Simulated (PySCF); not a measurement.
# GaH3 (SMILES [H][Ga]([H])[H]) at B2PLYP/LANL2DZ (core potential)

What is the vertical singlet–triplet gap of GaH3 at B2PLYP/LANL2DZ (core potential)? Input form: a Python script.

The calculation is run with PySCF 2.14.0.

9 further runs of the same task are left out: 9 set aside as unsound or not needed.

### 1 Starting point

GaH3: 4 atoms, total charge 0, spin state singlet. As SMILES, `[H][Ga]([H])[H]`. Geometry: a GFN2-xTB relaxation, a rough one for these elements and not checked as a minimum.

Bond lengths: Ga1–H2 1.567 Å, Ga1–H3 1.567 Å, Ga1–H4 1.566 Å. Angles: H2–Ga1–H3 120.0°, H2–Ga1–H4 120.0°, H3–Ga1–H4 120.0°.

### 2 A single-point energy at B2PLYP/LANL2DZ (core potential)

Contents of run.py:

```python
from pyscf import gto, dft, mp

system = gto.M(
    atom='''
Ga    -0.000302     0.000113     0.002419
H      2.959481    -0.055067     0.025266
H     -1.432072     2.590833    -0.035187
H     -1.527107    -2.535880     0.007502
''',
    max_memory=1860,
    verbose=3,
    basis='lanl2dz',
    unit='bohr',
    ecp={'Ga': 'lanl2dz'},
)

myscf = dft.RKS(system, xc='0.53*HF + 0.47*B88, 0.73*LYP')
myscf.grids.level = 5
myscf.conv_tol = 1e-10
myscf.kernel()
if not myscf.converged:
    myscf = myscf.newton().run(myscf.mo_coeff, myscf.mo_occ)

pt = mp.MP2(myscf).run()
energy = myscf.e_tot + 0.27 * pt.e_corr
print('PT2 part  %.8f' % (0.27 * pt.e_corr))
print(f'total energy: {energy:.8f} hartree')
```

On the command line:

```
$ OMP_NUM_THREADS=1 python run.py
```

Output:

```text
converged SCF energy = -3.7579011753712
E(RMP2) = -3.80939055762493  E_corr = -0.0514893822537227
E(SCS-RMP2) = -3.8181311979625  E_corr = -0.0602300225912932
PT2 part  -0.01390213
total energy: -3.77180331 hartree
```

It took 1.4 s on 1 thread of Arm Neoverse V1, shared host; peak memory 0.16 GiB.

### 3 The triplet

Contents of input.py:

```python
from pyscf import gto, dft, mp

mol = gto.M(
    atom='Ga -0.000160 0.000060 0.001280; H 1.566090 -0.029140 0.013370; H -0.757820 1.371010 -0.018620; H -0.808110 -1.341930 0.003970',
    basis='lanl2dz',
    ecp={'Ga': 'lanl2dz'},
    verbose=4,
    max_memory=1860,
    spin=2,
)

mf = dft.UKS(mol)
mf.xc = '0.53*HF + 0.47*B88, 0.73*LYP'
mf.grids.level = 5
mf.conv_tol = 1e-10
mf.kernel()
if not mf.converged:
    mf = mf.newton().run(mf.mo_coeff, mf.mo_occ)

pt = mp.MP2(mf).run()
etot = mf.e_tot + 0.27 * pt.e_corr
print('PT2 part  %.8f' % (0.27 * pt.e_corr))
print('Final energy', etot)
```

On the command line:

```
$ OMP_NUM_THREADS=1 python input.py
```

Output:

```text
PySCF version 2.14.0

[INPUT] num. atoms = 4
[INPUT] num. electrons = 6
[INPUT] charge = 0
[INPUT] spin (= nelec alpha-beta = 2S) = 2
[INPUT] symmetry False subgroup None
[INPUT] Mole.unit = angstrom
[INPUT] Symbol           X                Y                Z      unit          X                Y                Z       unit  Magmom
[INPUT]  1 Ga    -0.000160000000   0.000060000000   0.001280000000 AA   -0.000302356180   0.000113383567   0.002418849439 Bohr   0.0
[INPUT]  2 H      1.566090000000  -0.029140000000   0.013370000000 AA    2.959481186420  -0.055066619270   0.025265638285 Bohr   0.0
[INPUT]  3 H     -0.757820000000   1.371010000000  -0.018620000000 AA   -1.432072251718   2.590833414040  -0.035186700439 Bohr   0.0
[INPUT]  4 H     -0.808110000000  -1.341930000000   0.003970000000 AA   -1.527106578522  -2.535880178338   0.007502212715 Bohr   0.0

nuclear repulsion = 3.62536804124146
number of shells = 10
number of NR pGTOs = 24
number of NR cGTOs = 14
basis = lanl2dz
ecp = {'Ga': 'lanl2dz'}

[... 37 lines left out ...]
[... the frontier-level lines of each cycle are left out ...]
[... 11 lines left out ...]
[... 11 lines left out ...]
[... 11 lines left out ...]
[... 11 lines left out ...]
[... 11 lines left out ...]
[... 11 lines left out ...]
[... 11 lines left out ...]
[... 2 lines left out ...]


cycle= 16 E= -3.56755398786752  delta_E= 4.18e-09  |g|= 3.58e-05  |ddm|= 0.00131


cycle= 17 E= -3.5675539854418  delta_E= 2.43e-09  |g|= 2.56e-05  |ddm|= 0.000593


cycle= 18 E= -3.56755398610983  delta_E= -6.68e-10  |g|= 8.91e-07  |ddm|= 0.000162


cycle= 19 E= -3.56755398610342  delta_E= 6.41e-12  |g|= 2.95e-07  |ddm|= 2.02e-05


Extra cycle  E= -3.56755398610355  delta_E= -1.32e-13  |g|= 1.13e-07  |ddm|= 6.53e-07
converged SCF energy = -3.56755398610355  <S^2> = 2.0068232  2S+1 = 3.0045453

******** <class 'pyscf.mp.ump2.UMP2'> ********
nocc = (np.int64(4), np.int64(2)), nmo = (14, 14)
E(UMP2) = -3.61882983412386  E_corr = -0.0512758480203021
E(SCS-UMP2) = -3.62715337574343  E_corr = -0.0595993896398767
E_corr(same-spin) = -0.00222880152056044
E_corr(oppo-spin) = -0.0490470464997416
PT2 part  -0.01384448
Final energy -3.5813984650690354
```

It took 3.9 s on 1 thread of Arm Neoverse V1, shared host; peak memory 0.18 GiB.

### 4 Results

At B2PLYP/LANL2DZ (core potential):

| quantity | value |
| --- | --- |
| singlet: total energy | -3.77180 Eh |
| singlet: dipole moment (SCF part) | 0.01 D |
| singlet: HOMO energy (SCF part's orbitals) | -9.83 eV |
| singlet: LUMO energy (SCF part's orbitals) | -0.84 eV |
| singlet: HOMO–LUMO gap (SCF part's orbitals) | 9.00 eV |
| triplet: total energy | -3.58140 Eh |
| triplet: dipole moment (SCF part) | 1.73 D |
| triplet: HOMO energy (SCF part's orbitals) (highest over α and β) | -4.77 eV |
| triplet: ⟨S²⟩ | 2.007 |
| vertical energy of the triplet above the singlet | 5.181 eV |

At this shape the triplet lies 5.18 eV (119 kcal/mol) above the singlet. Mulliken charges (singlet) run from -0.15 on H2 to +0.45 on Ga1. Mulliken charges (triplet) run from -0.07 on Ga1 to +0.13 on H2; they depend strongly on the basis.
